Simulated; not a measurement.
# Zn4SO3: a closer look at a trial structure, part 2 of 2

The task, for Zn4SO3: see whether it has a gap, which orbitals make up the states near it and how charge is shared, get the carriers' masses and repeat the electronic structure at other levels of theory.

DFT PBE, scalar-relativistic, plane waves, PAW.

## (4) Eigenvalues a small step from each edge

The input, input.yaml:

```yaml
crystal:
  lattice:
    - [4.8202831846, 0.0, 0.0]
    - [0.0, 4.8202831846, 0.0]
    - [0.0, 0.0, 4.8202831846]
  atoms:
    - { symbol: Zn, position: [0.7293578668, 0.7293578668, 0.2706421332] }
    - { symbol: Zn, position: [0.7293578668, 0.2706421332, 0.7293578668] }
    - { symbol: Zn, position: [0.2706421332, 0.7293578668, 0.7293578668] }
    - { symbol: Zn, position: [0.2706421332, 0.2706421332, 0.2706421332] }
    - { symbol: S, position: [0.0, 0.0, 0.0] }
    - { symbol: O, position: [0.0, 0.5, 0.5] }
    - { symbol: O, position: [0.5, 0.0, 0.5] }
    - { symbol: O, position: [0.5, 0.5, 0.0] }
basis:
  ecutwfc: 420
kpoints:
  mp_grid: { grid: [8, 8, 8] }
hamiltonian:
  xc: pbe
scf:
  occupations: { method: gaussian, width: 0.02 }
output:
  forces: false
  stress: false
  eigenvalues: true
  eigenstates:
    kpoints:
      - [0.0, 0.0, 0.0]
      - [0.015343438, 0.0, 0.0]
      - [-0.015343438, 0.0, 0.0]
      - [0.0, 0.015343438, 0.0]
      - [0.0, -0.015343438, 0.0]
      - [0.0, 0.0, 0.015343438]
      - [0.0, 0.0, -0.015343438]
      - [0.010849449, 0.010849449, 0.0]
      - [-0.010849449, -0.010849449, 0.0]
      - [0.010849449, 0.0, 0.010849449]
      - [-0.010849449, 0.0, -0.010849449]
      - [0.0, 0.010849449, 0.010849449]
      - [0.0, -0.010849449, -0.010849449]
      - [0.008858538, 0.008858538, 0.008858538]
      - [-0.008858538, -0.008858538, -0.008858538]
      - [0.0, 0.0, 0.0]
      - [0.015343438, 0.0, 0.0]
      - [-0.015343438, 0.0, 0.0]
      - [0.0, 0.015343438, 0.0]
      - [0.0, -0.015343438, 0.0]
      - [0.0, 0.0, 0.015343438]
      - [0.0, 0.0, -0.015343438]
      - [0.010849449, 0.010849449, 0.0]
      - [-0.010849449, -0.010849449, 0.0]
      - [0.010849449, 0.0, 0.010849449]
      - [-0.010849449, 0.0, -0.010849449]
      - [0.0, 0.010849449, 0.010849449]
      - [0.0, -0.010849449, -0.010849449]
      - [0.008858538, 0.008858538, 0.008858538]
      - [-0.008858538, -0.008858538, -0.008858538]
    e_range: [-1.93344, 1.93344]
checkpoint:
  read: start.run
  write: ck
  compress: false
  write_wavefunctions: false
  write_every: 100000
```

Started as:

```console
$ dft run input.yaml --threads 1 --pin off --max-ram 2560MiB --backend cpu --events-out ev --progress --plain --runs-dir out
```

Output, shortened:

```text
Warning: checkpoint.read: basis.xc_grid differs: saved 2, current 1 (points along each axis for each point of the dense box; where the key is left out runs that use forces, runs that use the stress, dielectric runs by a finite field, finite-displacement phonons, runs of [...]
Warning: RAYON_NUM_THREADS=1 ignored (pool sized by the plan → 1); use --threads N
[...]
Pseudopotentials: kind: paw
Pseudopotential: Zn, paw, valence charge 12, recommended cutoff 420 eV (normal), Zn.paw
Pseudopotential: S, paw, valence charge 6, recommended cutoff 420 eV (normal), S.paw
Pseudopotential: O, paw, valence charge 6, recommended cutoff 420 eV (normal), O.paw
Functional definition: PBE
[...]
Crystal: 8 atoms, lattice volume = 112.000 Å³
Basis set: ecut = 420 eV, 2109 PW (Γ)
Bands: 44, of which v1, the nominal top of the filled ones, is band 36 counted from 1 (35 counted from 0)
Symmetry: 24 space group operations
Space group: P-43m (ITA 215), of the structure as read, at distance tolerance 4.8e-5 Å
k-points: 35 of 512 (time reversal used)
[...]
SCF iter   1: F=—  HF=-15882.619402 eV  |F-HF|=—  |Δ(HF+E_count)|=         —  Δρ=7.36e-6  dr2=4.33e-8  ethr=1.10e-7  ⟨swp⟩=3.0  Hψ=10631  notcnv=0
[...]
SCF iter   2: F=-15882.619402 eV  HF=-15882.619402 eV  |F-HF|=1.49e-8  |Δ(HF+E_count)|=   5.07e-8  Δρ=3.84e-6  dr2=1.62e-8  ethr=6.02e-11  ⟨swp⟩=5.0  Hψ=4680  notcnv=0
[...]
NSCF: frozen V_eff on 30 k-points
SCF converged after 2 iterations
Free energy (F): -15882.619402 eV
[...]
E sigma→0 (E₀):  -15882.619402 eV
Fermi energy:    6.762962 eV
[...]
--- Band table (eV; the first three rows and the last of 35) ---
[...]
```

It took 24 s on 1 thread of Arm Neoverse V2, shared host; peak memory 0.38 GiB.

The search puts the valence top at k = (0.000, 0.000, 0.000) and the conduction bottom at (0.000, 0.000, 0.000), 0.43 eV apart.

Curvature masses (electron masses; step 0.02 1/Å; n/a where the band is flat or the point is no extremum):

```
 carrier  band     x     y     z  [110]  [101]  [011]  [111]
    hole    36  1.24  1.24  1.24   3.69   3.69   3.69   2.23
    hole    35  1.24  1.24  1.24   1.27   1.27   1.27   2.23
    hole    34  0.10  0.10  0.10   0.10   0.10   0.10   0.10
electron    37  0.10  0.10  0.10   0.10   0.10   0.10   0.10
```

## (5) The same geometry with LDA

The input, input.yaml:

```yaml
crystal:
  lattice:
    - [4.8202831846, 0.0, 0.0]
    - [0.0, 4.8202831846, 0.0]
    - [0.0, 0.0, 4.8202831846]
  atoms:
    - { symbol: Zn, position: [0.7293578668, 0.7293578668, 0.2706421332] }
    - { symbol: Zn, position: [0.7293578668, 0.2706421332, 0.7293578668] }
    - { symbol: Zn, position: [0.2706421332, 0.7293578668, 0.7293578668] }
    - { symbol: Zn, position: [0.2706421332, 0.2706421332, 0.2706421332] }
    - { symbol: S, position: [0.0, 0.0, 0.0] }
    - { symbol: O, position: [0.0, 0.5, 0.5] }
    - { symbol: O, position: [0.5, 0.0, 0.5] }
    - { symbol: O, position: [0.5, 0.5, 0.0] }
basis:
  ecutwfc: 420
kpoints:
  mp_grid: { grid: [8, 8, 8] }
  band_path:
    path:
      - [[0.0, 0.0, 0.0], [0.0, 0.5, 0.0], [0.5, 0.5, 0.0], [0.0, 0.0, 0.0], [0.5, 0.5, 0.5], [0.0, 0.5, 0.0]]
      - [[0.5, 0.5, 0.5], [0.5, 0.5, 0.0]]
    npoints: 14
hamiltonian:
  xc: lda
scf:
  occupations: { method: gaussian, width: 0.02 }
  n_extra_bands: 20
output:
  forces: true
  stress: true
  eigenvalues: true
  populations: true
  dos: { projected: true, de: 0.02, nscf_kmesh: { grid: [12, 12, 12] } }
  bader: true
  write_density: true
  write_potential: true
  elf: true
  volumetric_format: npy
```

Started as:

```console
$ dft run input.yaml --threads 1 --pin off --max-ram 2560MiB --backend cpu --events-out ev --progress --plain --runs-dir out
```

Output:

```text
Warning: RAYON_NUM_THREADS=1 ignored (pool sized by the plan → 1); use --threads N
scf.n_extra_bands = 20 over 36 filled bands (N_el = 72.0): the run solves 56 bands
Engine: dft, aarch64-unknown-linux-gnu
Pseudopotentials: kind: paw
Pseudopotential: Zn, paw, valence charge 12, recommended cutoff 420 eV (normal), Zn.paw
Pseudopotential: S, paw, valence charge 6, recommended cutoff 420 eV (normal), S.paw
Pseudopotential: O, paw, valence charge 6, recommended cutoff 420 eV (normal), O.paw
Functional definition: SPW92
  exchange = slater_x
  correlation = pw_c
Crystal: 8 atoms, lattice volume = 112.000 Å³
Basis set: ecut = 420 eV, 2109 PW (Γ)
Bands: 56, of which v1, the nominal top of the filled ones, is band 36 counted from 1 (35 counted from 0)
Symmetry: 24 space group operations
Space group: P-43m (ITA 215), of the structure as read, at distance tolerance 4.8e-5 Å
k-points: 35 of 512 (time reversal used)
Non-local potential: Zn, projectors of the file, l = 0: 2, l = 1: 2, l = 2: 3, l = 3: 1
Non-local potential: S, projectors of the file, l = 0: 2, l = 1: 2, l = 2: 2
Non-local potential: O, projectors of the file, l = 0: 2, l = 1: 2, l = 2: 1
PAW form: soft (Blöchl's): semilocal exchange-correlation on the pseudo side does not see the compensation charge
PAW frozen core: Zn, regenerated for the run's functional, and the local potential with it (the file was generated under x = pbe(κ = 0.804, μ = 0.2195149727645171), c = pbe(β = 0.06672455060314922))
PAW frozen core: S, regenerated for the run's functional, and the local potential with it (the file was generated under x = pbe(κ = 0.804, μ = 0.2195149727645171), c = pbe(β = 0.06672455060314922))
PAW frozen core: O, regenerated for the run's functional, and the local potential with it (the file was generated under x = pbe(κ = 0.804, μ = 0.2195149727645171), c = pbe(β = 0.06672455060314922))
PAW one-centre angular grid: Zn, 590 points (default); XC on 64 Gauss nodes
PAW one-centre angular grid: S, 110 points (default); XC on 64 Gauss nodes
PAW one-centre angular grid: O, 110 points (default); XC on 64 Gauss nodes
Initial density: superposition of atomic densities (neutral atoms: chi_scale 0, normalization atom), corrected by the library's trained network
Initial wavefunctions: pseudopotential atomic-orbital guess
Functional: x = slater, c = lda
SCF iter   1: F=—  HF=-15522.442321 eV  |F-HF|=—  |Δ(HF+E_count)|=         —  Δρ=1.65e-2  dr2=2.65e-1  ethr=1.77e-3  ⟨swp⟩=6.3  Hψ=8820  notcnv=0  defer=185
preconditioner: auto → Resta (q_TF=auto, 2.535 Å⁻¹)  ε∞=4.9  [insulator: Δε(μ)=0.195 eV  Ē_g=15.060 eV  σ=0.020 eV  W_gap=1.00  n_scr=26 (ndim 8)  ℏωp=29.8 eV  f_vac=0.023  D(μ)=0.00/eV (n_scr^D=0)  ε∞_Penn≈4.9]
SCF iter   2: F=—  HF=-15522.382289 eV  |F-HF|=—  |Δ(HF+E_count)|=   6.00e-2  Δρ=5.51e-3  dr2=2.16e-2  ethr=3.68e-4  ⟨swp⟩=2.8  Hψ=3758  notcnv=0  defer=466
SCF iter   3: F=—  HF=-15522.377245 eV  |F-HF|=—  |Δ(HF+E_count)|=   5.04e-3  Δρ=2.28e-3  dr2=4.82e-3  ethr=3.00e-5  ⟨swp⟩=2.3  Hψ=2748  notcnv=0  defer=467
SCF iter   4: F=—  HF=-15522.375876 eV  |F-HF|=—  |Δ(HF+E_count)|=   1.37e-3  Δρ=6.51e-4  dr2=4.44e-4  ethr=6.69e-6  ⟨swp⟩=2.1  Hψ=2634  notcnv=0  defer=467
SCF iter   5: F=—  HF=-15522.375800 eV  |F-HF|=—  |Δ(HF+E_count)|=   7.60e-5  Δρ=3.66e-4  dr2=1.07e-4  ethr=6.17e-7  ⟨swp⟩=2.0  Hψ=2613  notcnv=0  defer=467
SCF iter   6: F=—  HF=-15522.375761 eV  |F-HF|=—  |Δ(HF+E_count)|=   3.83e-5  Δρ=8.28e-5  dr2=9.92e-6  ethr=1.48e-7  ⟨swp⟩=2.0  Hψ=2613  notcnv=0  defer=467
SCF iter   7: F=—  HF=-15522.375756 eV  |F-HF|=—  |Δ(HF+E_count)|=   5.52e-6  Δρ=1.26e-5  dr2=2.15e-7  ethr=1.38e-8  ⟨swp⟩=2.4  Hψ=2735  notcnv=0  defer=467
SCF iter   8: F=-15522.375756 eV  HF=-15522.375756 eV  |F-HF|=7.25e-9  |Δ(HF+E_count)|=   6.58e-8  Δρ=4.20e-6  dr2=1.66e-8  ethr=1.39e-10  ⟨swp⟩=13.9  Hψ=14110  notcnv=0
SCF 1 converged in 8 iterations: F = -15522.375756 eV  dr2 = 1.66e-8
NSCF: frozen V_eff on 86 k-points
NSCF: frozen V_eff on 84 k-points
```

Wall time 2 min (1 thread of Arm Neoverse V2, shared host).

It was stopped at the time limit.

## (6) Summary of results

The summary covers parts 1 to 2.

| quantity | value |
| --- | --- |
| gap | 0.43 eV, direct on the path |
| Bader charges | Zn +1.12, S -0.89, O -1.20 e |
| gap over the zone | 0.43 eV, direct |
| valence top, conduction bottom (fractional k) | (0.000, 0.000, 0.000), (0.000, 0.000, 0.000) |
| hole masses | 0.10 to 3.69 m0 along the directions sampled |
| electron masses | 0.10 to 0.10 m0 along the directions sampled |

In words: It has a gap of 0.43 eV, with the valence top at Γ and the conduction bottom at Γ on the path. Of the projected weight, the top eV of the valence band is O 2p (44 %) and S 3p (40 %), and the lowest eV of the conduction band Zn 4s (50 %) and O 2p (19 %). Bader charges reach 1.2 e, yet ELF peaks on the S–Zn line (0.89): the bond is polar, with a covalent part. The curvatures give 0.10 m0 for electrons and 0.10 to 3.69 m0 for holes. These cover the sampled directions only.
